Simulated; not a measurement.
# BiRh (rocksalt type): the cost of one run

Program: an electronic-structure code. Level of theory: DFT, LDA, PAW with the program's default frozen-core files, scalar-relativistic. These are calculated values, not measurements.

## (1) Starting point

It takes space group Fm-3m (No. 225, cubic). The conventional cell has a = 5.646 Å, b = 5.646 Å, c = 5.646 Å, α = 90.00°, β = 90.00°, γ = 90.00°. Rh (site symmetry m-3m) has 6 Bi at 2.82 Å in its first shell of neighbours. Bi (site symmetry m-3m) has 6 Rh at 2.82 Å in its first shell of neighbours.

Coordinates:

```xyz
2
Lattice="0.0000 2.8229 2.8229 2.8229 0.0000 2.8229 2.8229 2.8229 0.0000" Properties=species:S:1:pos:R:3 pbc="T T T"
Rh    0.0000    0.0000    0.0000
Bi    2.8229    2.8229    2.8229
```

Atoms are numbered in the order of the input: Rh1, Bi2.

## (2) Cell relaxed at zero pressure, PAW

input.yaml

```yaml
crystal:
  lattice:
    - [0.0, 2.8228695979, 2.8228695979]
    - [2.8228695979, 0.0, 2.8228695979]
    - [2.8228695979, 2.8228695979, 0.0]
  atoms:
    - { symbol: Rh, position: [0.0, 0.0, 0.0] }
    - { symbol: Bi, position: [0.5, 0.5, 0.5] }
kpoints:
  mp_grid: { grid: [12, 12, 12] }
scf:
  occupations: { method: fermi_dirac, width: 0.08 }
hamiltonian:
  xc: lda
  pseudopotentials: { kind: paw }
output:
  forces: true
  stress: true
relax:
  f_tol: 0.005
  max_steps: 40
  cell: {}
```

The run is started by

```bash
> dft run input.yaml --threads 1 --pin off --max-ram 3584MiB --backend cpu --events-out ev --progress --plain --runs-dir out
```

**Question.** How long does this run take on 1 thread of Arm Neoverse V2, shared host, and how much memory does it need?

About 13 s, with a peak of 0.36 GiB.
